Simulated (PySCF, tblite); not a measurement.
# C₇H₁₅Ga: geometry, infrared bands and NMR shifts

What infrared bands and NMR shifts should C₇H₁₅Ga (`CC(C)/C=[CH]\[Ga]([CH3])[CH3]`) show?

The runs use tblite 0.8.0 and PySCF 2.14.0, with density-fitted response routines of our own; the level of theory stands in each step. All values are computed, except where a source is named. Atoms are numbered from 0 throughout.

## 1. Starting geometry

23 atoms, charge 0, multiplicity 1; geometry from: force field or distance geometry start.

Bonds of the start (Å): C0–C1 1.49, C1–C2 1.50, C1–C3 1.50, C3–C4 1.32, C4–Ga5 2.14, Ga5–C6 1.83, Ga5–C7 1.93, C0–H8 1.11, C0–H9 1.12, C0–H10 1.12, C1–H11 1.12, C2–H12 1.13, C2–H13 1.11, C2–H14 1.13, C3–H15 1.07, C4–H16 1.10, C6–H17 1.11, C6–H18 1.10, C6–H19 1.10, C7–H20 1.12, C7–H21 1.10, C7–H22 1.11.

## 2. Optimising the geometry with GFN2-xTB

What the job is given:

```
{"job": {"kind": "relax", "xc": "GFN2-xTB", "basis": "xTB"}, "charge": 0, "multiplicity": 1}
C     -2.164000    -1.315300    -0.667800
C     -1.643900    -0.186400     0.161100
C     -2.619600     0.238100     1.218000
C     -1.253900     0.929900    -0.766200
C      0.017500     1.295600    -0.831000
Ga     1.449800     0.266900     0.382000
C      2.688800     0.710900    -0.893800
C      2.864600    -0.779400     1.170800
H     -1.748100    -1.274400    -1.701000
H     -3.282700    -1.244300    -0.653600
H     -1.877400    -2.268300    -0.161000
H     -0.762900    -0.580800     0.723100
H     -2.251000     1.207700     1.655000
H     -2.621800    -0.549100     2.007500
H     -3.668700     0.363600     0.819800
H     -1.978800     1.445200    -1.364100
H      0.347800     2.106100    -1.497200
H      2.476700     0.191500    -1.850300
H      3.711900     0.487700    -0.557400
H      2.583200     1.795700    -1.075000
H      2.768400    -1.628000     1.895300
H      3.486500    -0.020500     1.671500
H      3.472700    -1.165700     0.324300
```

Command:

```console
$ OMP_NUM_THREADS=1 python probes_run.py task.json out
```

The driver reads the jobs from task.json and runs them one after another.

The program printed:

```text
step      E/eV     max force
  0    -643.70540    4.317
  1    -644.27507    1.311
  2    -644.50896    1.381
  3    -644.74755    1.400
  4    -644.96813    1.735
  5    -645.21296    1.544
  6    -645.36849    0.932
  7    -645.48943    0.866
  8    -645.57254    0.716
  9    -645.64077    0.745
 10    -645.71848    0.843
 11    -645.81545    1.035
 12    -645.90004    0.914
 13    -645.95603    0.757
 14    -646.00638    0.706
 15    -646.06292    0.781
 16    -646.11808    0.821
 17    -646.16086    0.629
 18    -646.19283    0.398
 19    -646.22794    0.430
 20    -646.26510    0.408
 21    -646.29089    0.289
 22    -646.30358    0.260
 23    -646.31480    0.226
 24    -646.32645    0.271
 25    -646.33444    0.368
 26    -646.34244    0.255
 27    -646.34852    0.213
 28    -646.35796    0.199
 29    -646.36379    0.224
 30    -646.37061    0.190
 31    -646.37542    0.180
 32    -646.38136    0.199
 33    -646.38833    0.226
 34    -646.39687    0.219
 35    -646.40528    0.182
 36    -646.41340    0.215
 37    -646.42216    0.225
 38    -646.43185    0.274
 39    -646.44140    0.271
 40    -646.45012    0.189
 41    -646.45824    0.187
 42    -646.46592    0.169
 43    -646.47238    0.167
 44    -646.47701    0.139
 45    -646.48032    0.110
 46    -646.48244    0.172
 47    -646.48508    0.117
 48    -646.48712    0.084
 49    -646.48983    0.090
 50    -646.49117    0.087
 51    -646.49343    0.085
 52    -646.49451    0.057
 53    -646.49524    0.059
 54    -646.49585    0.059
 55    -646.49669    0.068
 56    -646.49760    0.063
 57    -646.49834    0.042
 58    -646.49880    0.046
 59    -646.49918    0.045
 60    -646.49966    0.047
 61    -646.50027    0.045
 62    -646.50090    0.048
 63    -646.50148    0.058
 64    -646.50217    0.058
 65    -646.50325    0.071
 66    -646.50476    0.066
 67    -646.50624    0.063
 68    -646.50721    0.064
 69    -646.50786    0.057
 70    -646.50855    0.053
 71    -646.50936    0.057
 72    -646.50999    0.055
 73    -646.51034    0.043
 74    -646.51057    0.032
 75    -646.51081    0.033
 76    -646.51111    0.037
 77    -646.51144    0.044
 78    -646.51179    0.045
 79    -646.51220    0.042
 80    -646.51265    0.039
 81    -646.51305    0.040
 82    -646.51338    0.043
 83    -646.51366    0.035
 84    -646.51390    0.030
 85    -646.51410    0.024
 86    -646.51423    0.023
 87    -646.51432    0.022
 88    -646.51443    0.021
 89    -646.51454    0.021
 90    -646.51468    0.024
 91    -646.51485    0.031
 92    -646.51510    0.036
 93    -646.51547    0.040
 94    -646.51594    0.043
 95    -646.51643    0.042
 96    -646.51683    0.038
 97    -646.51714    0.040
 98    -646.51737    0.033
 99    -646.51756    0.026
100    -646.51771    0.027
101    -646.51788    0.029
102    -646.51808    0.037
103    -646.51832    0.034
104    -646.51851    0.030
105    -646.51869    0.032
106    -646.51893    0.035
107    -646.51928    0.045
108    -646.51966    0.039
109    -646.51997    0.030
110    -646.52016    0.030
111    -646.52032    0.033
112    -646.52052    0.038
113    -646.52084    0.032
114    -646.52116    0.036
115    -646.52153    0.051
116    -646.52196    0.072
117    -646.52282    0.078
118    -646.52388    0.092
119    -646.52554    0.114
120    -646.52587    0.122
121    -646.52701    0.114
122    -646.52802    0.071
123    -646.53025    0.100
124    -646.53138    0.110
125    -646.53237    0.081
126    -646.53285    0.058
127    -646.53327    0.082
128    -646.53390    0.072
129    -646.53442    0.057
130    -646.53501    0.063
131    -646.53556    0.044
132    -646.53612    0.046
133    -646.53663    0.057
134    -646.53706    0.061
135    -646.53740    0.040
136    -646.53765    0.030
137    -646.53782    0.032
138    -646.53796    0.033
139    -646.53811    0.026
140    -646.53831    0.025
141    -646.53846    0.024
142    -646.53863    0.024
143    -646.53875    0.029
144    -646.53887    0.027
145    -646.53898    0.025
146    -646.53909    0.018
147    -646.53917    0.019
148    -646.53923    0.023
149    -646.53926    0.017
150    -646.53929    0.011
151    -646.53930    0.007
```

The steps of the relaxation: (not every step is listed)

| step | energy from step 0 (eV) | largest force (eV/Å) |
| --- | --- | --- |
| 0 | 0.0000 | 4.3173 |
| 1 | -0.5697 | 1.3106 |
| 2 | -0.8036 | 1.3811 |
| 3 | -1.0421 | 1.4004 |
| 4 | -1.2627 | 1.7355 |
| 5 | -1.5076 | 1.5437 |
| 6 | -1.6631 | 0.9322 |
| 7 | -1.7840 | 0.8665 |
| 8 | -1.8671 | 0.7155 |
| 21 | -2.5855 | 0.2889 |
| 34 | -2.6915 | 0.2189 |
| 47 | -2.7797 | 0.1171 |
| 60 | -2.7943 | 0.0468 |
| 73 | -2.8049 | 0.0432 |
| 86 | -2.8088 | 0.0232 |
| 99 | -2.8122 | 0.0257 |
| 112 | -2.8151 | 0.0379 |
| 125 | -2.8270 | 0.0814 |
| 138 | -2.8326 | 0.0332 |
| 146 | -2.8337 | 0.0181 |
| 147 | -2.8338 | 0.0191 |
| 148 | -2.8338 | 0.0228 |
| 149 | -2.8339 | 0.0167 |
| 150 | -2.8339 | 0.0114 |
| 151 | -2.8339 | 0.0068 |

Close pairs (by a distance rule), those that changed most:

| bond | before (Å) | after (Å) | change (Å) |
| --- | --- | --- | --- |
| Ga5–C6 | 1.833 | 2.048 | +0.215 |
| Ga5–C7 | 1.928 | 2.051 | +0.123 |
| C4–Ga5 | 2.140 | 2.032 | -0.108 |
| C2–H14 | 1.129 | 1.088 | -0.041 |
| C2–H12 | 1.126 | 1.088 | -0.037 |
| C0–C1 | 1.494 | 1.529 | +0.035 |
| C0–H9 | 1.121 | 1.089 | -0.033 |
| C1–C2 | 1.500 | 1.529 | +0.029 |

The final coordinates are the input of the step that follows.

## 3. Harmonic vibrations with GFN2-xTB

What the job is given:

```
{"job": {"kind": "ir", "xc": "GFN2-xTB", "basis": "xTB"}, "charge": 0, "multiplicity": 1}
C     -2.222843    -1.430157    -0.652456
C     -1.503817    -0.392764     0.210652
C     -2.330819    -0.057920     1.451852
C     -1.241941     0.847267    -0.590479
C     -0.026950     1.318452    -0.853695
Ga     1.754833     0.530459    -0.275667
C      3.337574     1.065599    -1.459526
C      2.120146    -0.620614     1.382364
H     -1.624802    -1.667562    -1.530850
H     -3.186962    -1.047715    -0.982704
H     -2.389754    -2.345420    -0.088501
H     -0.531690    -0.803942     0.523332
H     -1.800750     0.660553     2.074227
H     -2.519668    -0.954928     2.037690
H     -3.288381     0.373172     1.165560
H     -2.138033     1.344985    -0.957721
H      0.037848     2.221155    -1.467751
H      3.196055     0.734458    -2.492937
H      4.270776     0.627570    -1.092488
H      3.468443     2.151877    -1.487989
H      1.472293    -0.361711     2.224228
H      3.158703    -0.478965     1.695977
H      1.984985    -1.686865     1.176961
```

The program printed:

```text
mode    cm-1     km/mol
  1      10.2      0.00
  2      16.0      0.09
  3      26.7      0.00
  4      83.6      0.12
  5      95.8      0.38
  6     108.1      0.52
  7     124.4      2.69
  8     140.3      5.81
  9     199.0      3.36
 10     208.3      1.08
 11     225.9      1.06
 12     319.4      6.27
 13     353.0      9.70
 14     393.2     10.71
 15     443.6      6.42
 16     499.2     54.59
 17     508.4     70.18
 18     548.3      2.20
 19     559.5      0.67
 20     599.1     91.90
 21     607.6     95.43
 22     656.6    171.05
 23     744.4     35.74
 24     872.8     12.96
 25     938.0      0.46
 26     948.0      1.63
 27     967.4     10.64
 28     985.8      0.23
 29    1081.2      2.29
 30    1131.6      3.64
 31    1173.5      6.07
 32    1215.8     11.08
 33    1261.8      6.53
 34    1268.9      8.79
 35    1278.8      0.21
 36    1292.0      3.58
 37    1327.0      6.07
 38    1400.4      3.47
 39    1414.0      0.35
 40    1450.7      0.03
 41    1452.0      1.06
 42    1458.9      0.63
 43    1460.0      0.76
 44    1494.3      1.37
 45    1495.1      0.41
 46    1502.4      3.02
 47    1505.9      3.22
 48    1643.1     41.09
 49    2868.3     49.02
 50    2899.9     55.29
 51    2929.5     19.44
 52    2931.5     34.82
 53    2932.3     11.39
 54    2933.8     33.43
 55    2938.5     58.37
 56    2943.3     48.43
 57    2965.4    110.43
 58    3019.7     26.45
 59    3023.2      5.71
 60    3026.2     17.57
 61    3027.1     81.82
 62    3030.5     35.70
 63    3033.0     67.73
```

The strongest bands and the atoms that carry them (share of the mass-weighted mode):

| cm⁻¹ | km/mol | atoms |
| --- | --- | --- |
| 508 | 70.2 | C7 35 %, Ga5 24 %, C6 19 % |
| 599 | 91.9 | H20 23 %, H17 19 %, H22 12 % |
| 608 | 95.4 | H22 17 %, H21 16 %, H19 15 %, C4 11 % |
| 657 | 171.1 | H21 23 %, H18 21 %, H20 18 %, C7 11 % |
| 2938 | 58.4 | H21 32 %, H17 26 %, H19 16 %, H22 13 % |
| 2965 | 110.4 | H15 90 % |
| 3027 | 81.8 | H14 38 %, H9 31 %, H13 17 % |
| 3033 | 67.7 | H13 48 %, H10 21 %, H14 16 % |

## 4. Shielding tensors: PBE0/pcSseg-1

Same as in step 3 but for these lines:

```diff
@@ -1,2 +1,2 @@
-{"job": {"kind": "ir", "xc": "GFN2-xTB", "basis": "xTB"}, "charge": 0, "multiplicity": 1}
+{"job": {"kind": "nmr", "xc": "PBE0", "basis": "pcSseg-1"}, "charge": 0, "multiplicity": 1}
 C     -2.222843    -1.430157    -0.652456
```

Level: GIAO PBE0/pcSseg-1 NMR shielding, non-relativistic, gas phase.

The program printed:

```text
coarse grid: 80760 points
cycle   1  E = -2199.6207249769  dE = -1.800e-01  |g| = 1.103e+00  |ddm| = 4.181e+00
cycle   2  E = -2199.5398888841  dE =  8.084e-02  |g| = 1.307e+00  |ddm| = 1.454e+00
cycle   3  E = -2199.7748296578  dE = -2.349e-01  |g| = 8.837e-02  |ddm| = 8.864e-01
cycle   4  E = -2199.7752489802  dE = -4.193e-04  |g| = 5.319e-02  |ddm| = 1.017e-01
cycle   5  E = -2199.7759064827  dE = -6.575e-04  |g| = 1.167e-02  |ddm| = 4.643e-02
cycle   6  E = -2199.7759372315  dE = -3.075e-05  |g| = 3.121e-03  |ddm| = 1.151e-02
cycle   7  E = -2199.7759396944  dE = -2.463e-06  |g| = 6.435e-04  |ddm| = 3.422e-03
final grid: 172328 points
cycle   8  E = -2199.7759646489  dE = -1.238e-08  |g| = 8.131e-04  |ddm| = 2.675e-03
cycle   9  E = -2199.7759644167  dE =  2.323e-07  |g| = 1.254e-03  |ddm| = 2.001e-03
cycle  10  E = -2199.7759648202  dE = -4.036e-07  |g| = 1.604e-04  |ddm| = 1.181e-03
cycle  11  E = -2199.7759648263  dE = -6.098e-09  |g| = 2.974e-05  |ddm| = 1.412e-04
cycle  12  E = -2199.7759648265  dE = -2.001e-10  |g| = 2.883e-06  |ddm| = 2.915e-05
converged SCF energy = -2199.7759648265

GIAO shielding tensors (ppm)
atom      isotropic    diamagn.    paramagn.     s11        s22        s33       span
  0 C      161.502     248.389     -86.887    144.795    154.697    185.015     40.220
  1 C      142.072     246.663    -104.592    127.219    140.225    158.772     31.554
  2 C      162.084     248.157     -86.073    147.109    154.145    184.999     37.890
  3 C       19.285     258.928    -239.642   -105.788     31.232    132.411    238.199
  4 C       42.633     260.660    -218.027    -64.370     46.802    145.469    209.839
  5 Ga    1116.796    2638.823   -1522.027    938.699   1115.763   1295.928    357.229
  6 C      183.364     252.109     -68.745    166.766    188.153    195.173     28.407
  7 C      181.298     253.399     -72.101    168.513    181.337    194.045     25.532
  8 H       30.651      31.598      -0.948     26.210     29.439     36.302     10.092
  9 H       30.712      31.181      -0.468     27.377     28.550     36.210      8.833
 10 H       30.548      30.831      -0.283     26.817     27.907     36.919     10.102
 11 H       29.137      36.316      -7.179     24.920     25.739     36.751     11.831
 12 H       30.467      31.494      -1.027     26.063     29.392     35.945      9.882
 13 H       30.610      30.724      -0.114     27.064     27.785     36.982      9.918
 14 H       30.760      31.105      -0.345     27.333     28.670     36.277      8.944
 15 H       24.884      34.137      -9.253     22.528     24.131     27.994      5.467
 16 H       25.263      32.750      -7.487     23.561     23.990     28.238      4.677
 17 H       31.338      30.425       0.912     26.930     28.595     38.488     11.557
 18 H       31.147      29.025       2.123     26.169     29.331     37.942     11.774
 19 H       31.319      29.345       1.975     26.894     28.384     38.679     11.785
 20 H       31.043      32.669      -1.626     26.147     29.560     37.422     11.275
 21 H       30.954      29.325       1.629     25.835     28.769     38.257     12.422
 22 H       31.189      31.814      -0.624     27.152     28.788     37.628     10.476
```

It took 2.7 min on 1 thread of Intel Xeon at 2.50GHz, shared host; peak memory 1.1 GiB.

The references, computed at this level on geometries of the same kind, shield at (ppm): ¹H TMS 31.72, ¹³C TMS 186.9. Their shielding less the atom's gives the shift. The references are single molecules in the gas phase. Atoms listed in one row are averaged.

| atoms | environment | σ (ppm) | δ (ppm) |
| --- | --- | --- | --- |
| C3 | alkene CH | 19.3 | 167.6 |
| C4 | alkene CH | 42.6 | 144.3 |
| C1 | allylic sp3 CH | 142.1 | 44.9 |
| C0, C2 | methyl carbon | 161.8 | 25.1 |
| C6, C7 | methyl carbon bonded to Ga | 182.3 | 4.6 |
| H15 | hydrogen on an alkene CH | 24.88 | 6.83 |
| H16 | hydrogen on an alkene CH | 25.26 | 6.45 |
| H11 | hydrogen on an allylic sp3 CH | 29.14 | 2.58 |
| H8, H9, H10, H12, H13, H14 | hydrogen on a methyl carbon | 30.62 | 1.09 |
| H17, H18, H19, H20, H21, H22 | hydrogen on a methyl carbon bonded to Ga | 31.17 | 0.55 |
| Ga5 | Ga bonded to 3 C | 1117 | – |

Charges from the same density, by scheme (e):

| atoms | Mulliken | IAO | Hirshfeld | ESP fit |
| --- | --- | --- | --- | --- |
| C0, C2 | -0.20 | -0.41 | -0.12 | -0.56 |
| C1 | -0.41 | -0.09 | -0.02 | 0.39 |
| C3 | -0.04 | -0.10 | -0.04 | -0.06 |
| C4 | -0.50 | -0.43 | -0.19 | -0.71 |
| Ga5 | 0.94 | 0.78 | 0.49 | 0.97 |
| C6, C7 | -0.68 | -0.72 | -0.25 | -0.83 |

Mayer bond orders: C0–C1 1.03, C1–C2 1.03, C1–C3 0.99, C3–C4 1.88, C4–Ga5 0.79, Ga5–C6 0.89, Ga5–C7 0.89.

## 5. Outcome

```
                                                               quantity                              value
                              strongest single infrared mode (GFN2-xTB)               657 cm⁻¹, 171 km/mol
                                           zero-point energy (GFN2-xTB)                     120.1 kcal/mol
¹³C shifts against TMS (PBE0/pcSseg-1, means over atoms taken as alike)  167.6, 144.3, 44.9, 25.1, 4.6 ppm
 ¹H shifts against TMS (PBE0/pcSseg-1, means over atoms taken as alike)   6.83, 6.45, 2.58, 1.09, 0.55 ppm
                                       shieldings of Ga (PBE0/pcSseg-1)                     Ga5 1116.8 ppm
```

Over 151 steps the energy fell by 2.834 eV; of the close pairs, Ga5–C6 changed most, 1.833 to 2.048 Å. No mode is imaginary among the 63: a minimum at this level. The strongest single mode, at 657 cm⁻¹, is carried by H21, H18, H20, C7. GFN2-xTB is a fitted tight-binding method: band positions and strengths are rough. Its intensities can rank the bands wrongly. At PBE0/pcSseg-1: The largest span, 357 ppm, is at Ga5, where the paramagnetic term is -1522 ppm. Spin-orbit coupling is left out, which matters for shieldings and couplings at and beside the heavy atoms.
